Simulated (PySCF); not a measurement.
**GeH₆OSi: core binding energies at several levels of theory**

How much do the core binding energies of GeH₆OSi (`[SiH3][O][GeH3]`) depend on the level of theory, and what does each level cost?

Computed with PySCF 2.14.0, with density-fitted response routines of our own, on a single molecule in the gas phase. Atoms are numbered from 0 throughout.

## Step 1: The molecule as given

9 atoms, charge 0, multiplicity 1; geometry from: GFN2-xTB. The atoms were then displaced at random by about 0.01 Å, so the start is not that level's minimum.

Bonds of the start (Å): Si0–O1 1.65, O1–Ge2 1.74, Si0–H3 1.44, Si0–H4 1.47, Si0–H5 1.47, Ge2–H6 1.50, Ge2–H7 1.48, Ge2–H8 1.52.

## Step 2: Geometry optimisation at PBE0-D3(BJ)/def2-SVP

The job: settings as JSON, then the geometry in Å.

```
{"job": {"xc": "PBE0", "basis": "def2-SVP", "d3": "d3bj", "grid": 1, "shake": 0.01, "kind": "geom"}, "charge": 0, "multiplicity": 1}
Si     1.603040     0.140010     0.288230
O      0.084790     0.230710    -0.363650
Ge    -1.611240    -0.151190    -0.235870
H      1.996620    -1.235410     0.457260
H      2.391010     0.843650    -0.727320
H      1.573640     0.856800     1.575440
H     -1.702820    -1.644400    -0.143750
H     -2.161800     0.419520    -1.488010
H     -2.115430     0.523160     1.031170
```

The run is started by

```bash
> OMP_NUM_THREADS=1 python probes_run.py task.json out
```

The driver reads the jobs from task.json and runs them one after another.

What it wrote:

```text
step   0  E = -2444.47420673  max force = 0.026318
step   1  E = -2444.48073505  max force = 0.011378
step   2  E = -2444.48139664  max force = 0.002205
step   3  E = -2444.48146630  max force = 0.002201
step   4  E = -2444.48161037  max force = 0.003508
step   5  E = -2444.48170125  max force = 0.003943
step   6  E = -2444.48175222  max force = 0.001951
step   7  E = -2444.48176546  max force = 0.000225
optimisation converged
```

Wall time 22 s (1 thread of Arm Neoverse V2, shared host); peak memory 0.39 GiB.

Relaxation path:

```
step  energy from step 0 (eV)  largest force component (eV/Å)
   0                   0.0000                          1.3533
   1                  -0.1776                          0.5851
   2                  -0.1956                          0.1134
   3                  -0.1975                          0.1132
   4                  -0.2015                          0.1804
   5                  -0.2039                          0.2028
   6                  -0.2053                          0.1003
   7                  -0.2057                          0.0116
```

Distances of close pairs at the start and the end, largest changes first:

| bond | before (Å) | after (Å) | change (Å) |
| --- | --- | --- | --- |
| Si0–H3 | 1.441 | 1.497 | +0.057 |
| Ge2–H7 | 1.482 | 1.534 | +0.052 |
| Ge2–H6 | 1.499 | 1.541 | +0.042 |
| O1–Ge2 | 1.743 | 1.778 | +0.035 |
| Si0–H4 | 1.465 | 1.491 | +0.025 |
| Si0–H5 | 1.474 | 1.498 | +0.024 |
| Ge2–H8 | 1.521 | 1.541 | +0.019 |
| Si0–O1 | 1.655 | 1.656 | +0.001 |

The final coordinates are the input of the step that follows.

```csv
at the end point,value
"rotational constants (GHz, main isotopes)","28.735, 2.024, 1.982"
dipole moment (D),1.21
```

## Step 3: Core holes by ΔSCF: SCAN, X2C

The job: settings as JSON, then the geometry in Å.

```
{"job": {"kind": "xps"}, "charge": 0, "multiplicity": 1}
Si     1.623684    -0.090664     0.339803
O      0.191087     0.033492    -0.480863
Ge    -1.502386    -0.425795    -0.192605
H      1.991164    -1.524523     0.566586
H      2.686855     0.565849    -0.472832
H      1.538614     0.582165     1.675112
H     -1.582949    -1.959680    -0.074788
H     -2.286601     0.086763    -1.407471
H     -1.978788     0.243319     1.110863
```

Level: delta-SCF UKS SCAN, pcX-2 on the ionised atom, pcseg-1 elsewhere, spin-free X2C.

What it wrote:

```text
ground state, core basis on atom 0 (Si), 131 functions
  cycle   1  E = -2462.86869060  |g| = 7.39e-01
  cycle   2  E = -2462.30406662  |g| = 1.78e+00
  cycle   3  E = -2462.97044955  |g| = 1.03e-01
  cycle   4  E = -2462.97294459  |g| = 4.23e-02
  cycle   5  E = -2462.97344873  |g| = 4.32e-03
  cycle   6  E = -2462.97345326  |g| = 1.21e-03
  cycle   7  E = -2462.97345086  |g| = 3.73e-04
  E(ground) = -2463.09703007 Eh
hole in Si 1s of atom 0
  cycle   1  E = -2394.03154549  |g| = 4.35e+00
  cycle   2  E = -2394.14196360  |g| = 2.12e+00
  cycle   3  E = -2394.79571437  |g| = 7.27e-01
  cycle   4  E = -2395.01132692  |g| = 4.15e-01
  cycle   5  E = -2395.06399265  |g| = 1.88e-01
  cycle   6  E = -2395.07975920  |g| = 1.98e-02
  cycle   7  E = -2395.07989492  |g| = 6.20e-03
  cycle   8  E = -2395.07991610  |g| = 1.70e-03
  cycle   9  E = -2395.07991579  |g| = 4.01e-04
  E(ion) = -2395.21184864 Eh   <S^2> = 0.7522   hole on atom = 1.000   binding energy = 1847.250 eV
hole in Si 2p of atom 0
  cycle   1  E = -2458.69309090  |g| = 1.23e+00
  cycle   2  E = -2458.65568528  |g| = 1.02e+00
  cycle   3  E = -2458.97209454  |g| = 2.87e-01
  cycle   4  E = -2458.99649589  |g| = 1.78e-01
  cycle   5  E = -2459.00828340  |g| = 3.86e-02
  cycle   6  E = -2459.00905128  |g| = 5.25e-03
  cycle   7  E = -2459.00905937  |g| = 2.05e-03
  cycle   8  E = -2459.00905678  |g| = 3.03e-04
  E(ion) = -2459.14351237 Eh   <S^2> = 0.7514   hole on atom = 1.003   binding energy = 107.581 eV
  2p3/2 = 107.338 eV   2p1/2 = 107.963 eV
ground state, core basis on atom 1 (O), 120 functions
  cycle   1  E = -2462.90856341  |g| = 1.12e-01
  cycle   2  E = -2462.90562801  |g| = 1.43e-01
  cycle   3  E = -2462.90885242  |g| = 5.68e-02
  cycle   4  E = -2462.90941600  |g| = 5.38e-03
  cycle   5  E = -2462.90942639  |g| = 4.25e-04
  E(ground) = -2463.07057320 Eh
hole in O 1s of atom 1
  cycle   1  E = -2442.31551253  |g| = 2.23e+00
  cycle   2  E = -2441.81882133  |g| = 2.23e+00
  cycle   3  E = -2443.11003704  |g| = 3.91e-01
  cycle   4  E = -2443.15400837  |g| = 8.17e-02
  cycle   5  E = -2443.15696422  |g| = 1.86e-02
  cycle   6  E = -2443.15717137  |g| = 4.80e-03
  cycle   7  E = -2443.15718357  |g| = 1.33e-03
  cycle   8  E = -2443.15718511  |g| = 2.65e-04
  E(ion) = -2443.31935286 Eh   <S^2> = 0.7629   hole on atom = 1.000   binding energy = 537.458 eV
```

Wall time 8.5 s (1 thread of Arm Neoverse V2, shared host); peak memory 0.4 GiB.

The holes in one table. −ε is the ground-state orbital energy:

```csv
hole,stands for,environment,ΔSCF (eV; 2p as the shell's mean),−ε (eV),⟨S²⟩
Si1s on Si0,Si0,"silicon bonded to O, 3 H",1847.25,1793.8,0.752
Si2p on Si0,Si0,"silicon bonded to O, 3 H",107.55,96.5,0.751
O1s on O1,O1,"oxygen bonded to Ge, Si",537.46,516.4,0.763
```

With the spin-orbit splitting: Si0 2p3/2 107.34, 2p1/2 107.96 eV. The table gives each 2p level as the mean over the whole 2p shell (two parts 2p3/2, one part 2p1/2), which differs a little from the single hole in the log.

## Step 4: X-ray photoelectron lines: B3LYP, X2C

The job, as its differences from that of step 3:

```diff
@@ -1,2 +1,2 @@
-{"job": {"kind": "xps"}, "charge": 0, "multiplicity": 1}
+{"job": {"kind": "xps", "xc": "B3LYP"}, "charge": 0, "multiplicity": 1}
 Si     1.623684    -0.090664     0.339803
```

Level: delta-SCF UKS B3LYP, pcX-2 on the ionised atom, pcseg-1 elsewhere, spin-free X2C.

What it wrote:

```text
ground state, core basis on atom 0 (Si), 131 functions
  cycle   1  E = -2462.98140601  |g| = 7.61e-01
  cycle   2  E = -2462.55024108  |g| = 1.63e+00
  cycle   3  E = -2463.09055109  |g| = 7.08e-02
  cycle   4  E = -2463.09173684  |g| = 2.78e-02
  cycle   5  E = -2463.09193295  |g| = 2.48e-03
  cycle   6  E = -2463.09193466  |g| = 5.86e-04
  cycle   7  E = -2463.09193536  |g| = 1.47e-04
  E(ground) = -2463.09609615 Eh
hole in Si 1s of atom 0
  cycle   1  E = -2394.18894792  |g| = 4.39e+00
  cycle   2  E = -2394.59811145  |g| = 1.96e+00
  cycle   3  E = -2395.09932136  |g| = 5.97e-01
  cycle   4  E = -2395.19471730  |g| = 3.93e-01
  cycle   5  E = -2395.25020018  |g| = 9.96e-02
  cycle   6  E = -2395.25490697  |g| = 7.00e-03
  cycle   7  E = -2395.25492698  |g| = 1.87e-03
  cycle   8  E = -2395.25492751  |g| = 2.87e-04
  E(ion) = -2395.25901770 Eh   <S^2> = 0.7517   hole on atom = 1.000   binding energy = 1845.941 eV
hole in Si 2p of atom 0
  cycle   1  E = -2458.82025301  |g| = 1.22e+00
  cycle   2  E = -2458.88061810  |g| = 9.29e-01
  cycle   3  E = -2459.11971067  |g| = 2.14e-01
  cycle   4  E = -2459.13213600  |g| = 1.33e-01
  cycle   5  E = -2459.13864243  |g| = 2.42e-02
  cycle   6  E = -2459.13893869  |g| = 2.12e-03
  cycle   7  E = -2459.13894223  |g| = 4.71e-04
  E(ion) = -2459.14302538 Eh   <S^2> = 0.7517   hole on atom = 1.002   binding energy = 107.569 eV
  2p3/2 = 107.332 eV   2p1/2 = 107.952 eV
ground state, core basis on atom 1 (O), 120 functions
  cycle   1  E = -2463.05261843  |g| = 7.47e-02
  cycle   2  E = -2463.05195084  |g| = 7.46e-02
  cycle   3  E = -2463.05271915  |g| = 3.85e-02
  cycle   4  E = -2463.05296618  |g| = 3.25e-03
  cycle   5  E = -2463.05297034  |g| = 1.97e-04
  E(ground) = -2463.05628549 Eh
hole in O 1s of atom 1
  cycle   1  E = -2442.47474679  |g| = 2.25e+00
  cycle   2  E = -2442.09209913  |g| = 2.20e+00
  cycle   3  E = -2443.28495413  |g| = 3.03e-01
  cycle   4  E = -2443.31078647  |g| = 5.11e-02
  cycle   5  E = -2443.31174822  |g| = 6.40e-03
  cycle   6  E = -2443.31176632  |g| = 1.55e-03
  cycle   7  E = -2443.31176722  |g| = 4.42e-04
  E(ion) = -2443.31479550 Eh   <S^2> = 0.7572   hole on atom = 1.000   binding energy = 537.193 eV
```

Run time: 11 s. Hardware: 1 thread of Arm Neoverse V2, shared host; peak memory 0.47 GiB.

Binding energies by hole, beside the orbital energy of the ground state; the difference holds orbital relaxation and, for a density functional, its self-interaction error:

| hole | stands for | environment | ΔSCF (eV; 2p as the shell's mean) | −ε (eV) | ⟨S²⟩ |
| --- | --- | --- | --- | --- | --- |
| Si1s on Si0 | Si0 | silicon bonded to O, 3 H | 1845.94 | 1803.3 | 0.752 |
| Si2p on Si0 | Si0 | silicon bonded to O, 3 H | 107.54 | 99.1 | 0.752 |
| O1s on O1 | O1 | oxygen bonded to Ge, Si | 537.19 | 520.6 | 0.757 |

With the spin-orbit splitting: Si0 2p3/2 107.33, 2p1/2 107.95 eV. The table gives each 2p level as the mean over the whole 2p shell (two parts 2p3/2, one part 2p1/2), which differs a little from the single hole in the log.

## Step 5: Core-electron binding energies: PBE0, X2C

The job, as its differences from that of step 4:

```diff
@@ -1,2 +1,2 @@
-{"job": {"kind": "xps", "xc": "B3LYP"}, "charge": 0, "multiplicity": 1}
+{"job": {"kind": "xps", "xc": "PBE0"}, "charge": 0, "multiplicity": 1}
 Si     1.623684    -0.090664     0.339803
```

With the program's defaults for keys left out, this is: delta-SCF UKS PBE0, pcX-2 on the ionised atom, pcseg-1 elsewhere, spin-free X2C.

What it wrote:

```text
ground state, core basis on atom 0 (Si), 131 functions
  cycle   1  E = -2462.44056789  |g| = 6.95e-01
  cycle   2  E = -2462.16341730  |g| = 1.35e+00
  cycle   3  E = -2462.53286486  |g| = 5.48e-02
  cycle   4  E = -2462.53353795  |g| = 1.99e-02
  cycle   5  E = -2462.53363552  |g| = 1.46e-03
  cycle   6  E = -2462.53363527  |g| = 4.69e-04
  E(ground) = -2462.53699682 Eh
hole in Si 1s of atom 0
  cycle   1  E = -2393.66313631  |g| = 4.38e+00
  cycle   2  E = -2394.18541344  |g| = 1.83e+00
  cycle   3  E = -2394.61590013  |g| = 5.16e-01
  cycle   4  E = -2394.68682569  |g| = 3.29e-01
  cycle   5  E = -2394.72648660  |g| = 7.69e-02
  cycle   6  E = -2394.72927124  |g| = 5.30e-03
  cycle   7  E = -2394.72928262  |g| = 1.34e-03
  cycle   8  E = -2394.72927990  |g| = 2.53e-04
  E(ion) = -2394.73257496 Eh   <S^2> = 0.7518   hole on atom = 1.000   binding energy = 1845.052 eV
hole in Si 2p of atom 0
  cycle   1  E = -2458.27607284  |g| = 1.22e+00
  cycle   2  E = -2458.38052035  |g| = 8.52e-01
  cycle   3  E = -2458.57934912  |g| = 1.88e-01
  cycle   4  E = -2458.58912027  |g| = 1.13e-01
  cycle   5  E = -2458.59387776  |g| = 2.05e-02
  cycle   6  E = -2458.59408691  |g| = 1.76e-03
  cycle   7  E = -2458.59408650  |g| = 4.88e-04
  E(ion) = -2458.59737192 Eh   <S^2> = 0.7521   hole on atom = 1.002   binding energy = 107.203 eV
  2p3/2 = 106.967 eV   2p1/2 = 107.584 eV
ground state, core basis on atom 1 (O), 120 functions
  cycle   1  E = -2462.49549892  |g| = 9.51e-02
  cycle   2  E = -2462.49504054  |g| = 6.41e-02
  cycle   3  E = -2462.49529724  |g| = 5.34e-02
  cycle   4  E = -2462.49578920  |g| = 2.46e-03
  cycle   5  E = -2462.49579344  |g| = 1.56e-04
  E(ground) = -2462.49840040 Eh
hole in O 1s of atom 1
  cycle   1  E = -2441.93135468  |g| = 2.24e+00
  cycle   2  E = -2441.67117803  |g| = 2.09e+00
  cycle   3  E = -2442.74922645  |g| = 2.81e-01
  cycle   4  E = -2442.77173332  |g| = 4.53e-02
  cycle   5  E = -2442.77245934  |g| = 4.78e-03
  cycle   6  E = -2442.77247141  |g| = 1.38e-03
  cycle   7  E = -2442.77247333  |g| = 4.60e-04
  E(ion) = -2442.77479042 Eh   <S^2> = 0.7585   hole on atom = 1.000   binding energy = 536.707 eV
```

Wall time 11 s (1 thread of Arm Neoverse V2, shared host); peak memory 0.47 GiB.

The holes in one table. −ε is the ground-state orbital energy:

```csv
hole,stands for,environment,ΔSCF (eV; 2p as the shell's mean),−ε (eV),⟨S²⟩
Si1s on Si0,Si0,"silicon bonded to O, 3 H",1845.05,1807.0,0.752
Si2p on Si0,Si0,"silicon bonded to O, 3 H",107.17,99.8,0.752
O1s on O1,O1,"oxygen bonded to Ge, Si",536.71,522.8,0.758
```

With the spin-orbit splitting: Si0 2p3/2 106.97, 2p1/2 107.58 eV. The table gives each 2p level as the mean over the whole 2p shell (two parts 2p3/2, one part 2p1/2), which differs a little from the single hole in the log.

## Step 6: Core holes by ΔSCF: PBE, X2C

The job, as its differences from that of step 5:

```diff
@@ -1,2 +1,2 @@
-{"job": {"kind": "xps", "xc": "PBE0"}, "charge": 0, "multiplicity": 1}
+{"job": {"kind": "xps", "xc": "PBE"}, "charge": 0, "multiplicity": 1}
 Si     1.623684    -0.090664     0.339803
```

Level: delta-SCF UKS PBE, pcX-2 on the ionised atom, pcseg-1 elsewhere, spin-free X2C.

What it wrote:

```text
ground state, core basis on atom 0 (Si), 131 functions
  cycle   1  E = -2462.33092581  |g| = 8.08e-01
  cycle   2  E = -2461.29567761  |g| = 2.29e+00
  cycle   3  E = -2462.45306016  |g| = 1.20e-01
  cycle   4  E = -2462.45649506  |g| = 6.16e-02
  cycle   5  E = -2462.45759980  |g| = 9.00e-03
  cycle   6  E = -2462.45762135  |g| = 2.01e-03
  cycle   7  E = -2462.45762469  |g| = 5.14e-04
  cycle   8  E = -2462.45762633  |g| = 1.11e-04
  E(ground) = -2462.46224741 Eh
hole in Si 1s of atom 0
  cycle   1  E = -2393.61982665  |g| = 4.41e+00
  cycle   2  E = -2392.68591390  |g| = 2.58e+00
  cycle   3  E = -2393.82466652  |g| = 1.13e+00
  cycle   4  E = -2394.64786519  |g| = 3.16e-01
  cycle   5  E = -2394.61739474  |g| = 4.42e-01
  cycle   6  E = -2394.69435957  |g| = 5.91e-02
  cycle   7  E = -2394.69605013  |g| = 1.04e-02
  cycle   8  E = -2394.69610920  |g| = 2.97e-03
  cycle   9  E = -2394.69611865  |g| = 5.61e-04
  cycle  10  E = -2394.69611892  |g| = 9.78e-05
  E(ion) = -2394.70065442 Eh   <S^2> = 0.7514   hole on atom = 1.000   binding energy = 1843.887 eV
hole in Si 2p of atom 0
  cycle   1  E = -2458.20829606  |g| = 1.23e+00
  cycle   2  E = -2457.85895967  |g| = 1.30e+00
  cycle   3  E = -2458.46766587  |g| = 3.35e-01
  cycle   4  E = -2458.50420099  |g| = 2.56e-01
  cycle   5  E = -2458.52667422  |g| = 8.16e-02
  cycle   6  E = -2458.52994042  |g| = 8.35e-03
  cycle   7  E = -2458.52998837  |g| = 1.62e-03
  cycle   8  E = -2458.52998858  |g| = 4.57e-04
  E(ion) = -2458.53451378 Eh   <S^2> = 0.7514   hole on atom = 1.002   binding energy = 106.879 eV
  2p3/2 = 106.632 eV   2p1/2 = 107.257 eV
ground state, core basis on atom 1 (O), 120 functions
  cycle   1  E = -2462.41812483  |g| = 1.20e-01
  cycle   2  E = -2462.41599835  |g| = 1.18e-01
  cycle   3  E = -2462.41696625  |g| = 9.72e-02
  cycle   4  E = -2462.41863557  |g| = 7.43e-03
  cycle   5  E = -2462.41865376  |g| = 6.15e-04
  cycle   6  E = -2462.41865664  |g| = 1.12e-04
  E(ground) = -2462.42227982 Eh
hole in O 1s of atom 1
  cycle   1  E = -2441.86137188  |g| = 2.26e+00
  cycle   2  E = -2441.03927036  |g| = 2.48e+00
  cycle   3  E = -2442.64084634  |g| = 4.26e-01
  cycle   4  E = -2442.69585002  |g| = 1.29e-01
  cycle   5  E = -2442.70359057  |g| = 1.91e-02
  cycle   6  E = -2442.70384603  |g| = 4.85e-03
  cycle   7  E = -2442.70385539  |g| = 5.07e-04
  cycle   8  E = -2442.70385557  |g| = 1.43e-04
  E(ion) = -2442.70710190 Eh   <S^2> = 0.7569   hole on atom = 1.000   binding energy = 536.477 eV
```

Run time: 6 s. Hardware: 1 thread of Arm Neoverse V2, shared host; peak memory 0.47 GiB.

The holes in one table. −ε is the ground-state orbital energy:

```csv
hole,stands for,environment,ΔSCF (eV; 2p as the shell's mean),−ε (eV),⟨S²⟩
Si1s on Si0,Si0,"silicon bonded to O, 3 H",1843.89,1783.9,0.751
Si2p on Si0,Si0,"silicon bonded to O, 3 H",106.84,94.4,0.751
O1s on O1,O1,"oxygen bonded to Ge, Si",536.48,510.4,0.757
```

With the spin-orbit splitting: Si0 2p3/2 106.63, 2p1/2 107.26 eV. The table gives each 2p level as the mean over the whole 2p shell (two parts 2p3/2, one part 2p1/2), which differs a little from the single hole in the log.

## Step 7: Core holes by ΔSCF: HF, X2C

The job, as its differences from that of step 6:

```diff
@@ -1,2 +1,2 @@
-{"job": {"kind": "xps", "xc": "PBE"}, "charge": 0, "multiplicity": 1}
+{"job": {"kind": "xps", "xc": "HF"}, "charge": 0, "multiplicity": 1}
 Si     1.623684    -0.090664     0.339803
```

Method: delta-SCF UKS HF, pcX-2 on the ionised atom, pcseg-1 elsewhere, spin-free X2C.

What it wrote:

```text
ground state, core basis on atom 0 (Si), 131 functions
  cycle   1  E = -2460.22810347  |g| = 5.45e-01
  cycle   2  E = -2460.27592931  |g| = 3.73e-01
  cycle   3  E = -2460.30264402  |g| = 5.20e-02
  cycle   4  E = -2460.30358612  |g| = 7.81e-03
  cycle   5  E = -2460.30360850  |g| = 1.48e-03
  cycle   6  E = -2460.30360966  |g| = 4.02e-04
  E(ground) = -2460.30360966 Eh
hole in Si 1s of atom 0
  cycle   1  E = -2391.34531098  |g| = 4.31e+00
  cycle   2  E = -2392.29088152  |g| = 9.91e-01
  cycle   3  E = -2392.37904294  |g| = 9.50e-02
  cycle   4  E = -2392.38101408  |g| = 4.28e-02
  cycle   5  E = -2392.38170416  |g| = 7.66e-03
  cycle   6  E = -2392.38174839  |g| = 2.94e-03
  cycle   7  E = -2392.38176325  |g| = 1.51e-03
  cycle   8  E = -2392.38176953  |g| = 5.34e-04
  cycle   9  E = -2392.38177034  |g| = 1.79e-04
  E(ion) = -2392.38177034 Eh   <S^2> = 0.7544   hole on atom = 1.000   binding energy = 1848.247 eV
hole in Si 2p of atom 0
  cycle   1  E = -2456.06098323  |g| = 1.20e+00
  cycle   2  E = -2456.34522717  |g| = 3.80e-01
  cycle   3  E = -2456.36873429  |g| = 3.95e-02
  cycle   4  E = -2456.36922941  |g| = 2.27e-02
  cycle   5  E = -2456.36946131  |g| = 6.50e-03
  cycle   6  E = -2456.36951245  |g| = 3.28e-03
  cycle   7  E = -2456.36953455  |g| = 1.32e-03
  cycle   8  E = -2456.36953869  |g| = 4.21e-04
  E(ion) = -2456.36953869 Eh   <S^2> = 0.7570   hole on atom = 1.002   binding energy = 107.052 eV
  2p3/2 = 106.846 eV   2p1/2 = 107.441 eV
ground state, core basis on atom 1 (O), 120 functions
  cycle   1  E = -2460.26643860  |g| = 4.04e-02
  cycle   2  E = -2460.26661052  |g| = 1.28e-02
  cycle   3  E = -2460.26663308  |g| = 6.90e-03
  cycle   4  E = -2460.26664102  |g| = 5.49e-04
  cycle   5  E = -2460.26664120  |g| = 1.78e-04
  E(ground) = -2460.26664120 Eh
hole in O 1s of atom 1
  cycle   1  E = -2439.71012446  |g| = 2.21e+00
  cycle   2  E = -2440.23315030  |g| = 1.20e+00
  cycle   3  E = -2440.54188238  |g| = 9.93e-02
  cycle   4  E = -2440.54465589  |g| = 1.95e-02
  cycle   5  E = -2440.54501264  |g| = 8.80e-03
  cycle   6  E = -2440.54510682  |g| = 1.99e-03
  cycle   7  E = -2440.54511153  |g| = 4.66e-04
  E(ion) = -2440.54511153 Eh   <S^2> = 0.7690   hole on atom = 1.000   binding energy = 536.650 eV
```

Run time: 7.1 s. Hardware: 1 thread of Arm Neoverse V2, shared host; peak memory 0.47 GiB.

The holes in one table. −ε is the ground-state orbital energy:

```csv
hole,stands for,environment,ΔSCF (eV; 2p as the shell's mean),−ε (eV),⟨S²⟩
Si1s on Si0,Si0,"silicon bonded to O, 3 H",1848.25,1876.4,0.754
Si2p on Si0,Si0,"silicon bonded to O, 3 H",107.04,115.4,0.757
O1s on O1,O1,"oxygen bonded to Ge, Si",536.65,559.4,0.769
```

With the spin-orbit splitting: Si0 2p3/2 106.85, 2p1/2 107.44 eV. The table gives each 2p level as the mean over the whole 2p shell (two parts 2p3/2, one part 2p1/2), which differs a little from the single hole in the log.

(Continued in part 2 of 2.)
